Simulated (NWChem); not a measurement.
System: C2H2BrF; SMILES F/C=C\Br

```xyz
6

F     -0.7946     2.0564     0.0000
C      0.4910     1.7576     0.0000
C      0.9598     0.5128     0.0000
Br    -0.1412    -0.9946     0.0000
H      1.1486     2.6324     0.0000
H      2.0333     0.3231     0.0000
```
Atoms are numbered in this order, from 1.

Results from NWChem. Geometry optimised at PBE0/def2-SVP; all other runs use it. This build's default masses of Se (78.918 u) and Br (79.917 u) are each other's, which moves their modes by up to 0.6 %.

```csv
quantity,level,value
"vertical ionisation energy, ΔSCF (eV)",PBE0/def2-SVP,9.59
"isotropic polarisability (bohr³), static",PBE0/def2-SVPD,47.8
"vertical, lowest excitation, singlet (eV)","PBE0/def2-SVPD, TDA",5.69
dipole in solution (D) in n-hexane,"PBE0/def2-SVP, SMD",2.24
dipole (D),PBE0/def2-SVP,1.97
highest harmonic frequency (cm⁻¹),PBE0/def2-SVP,3267
```
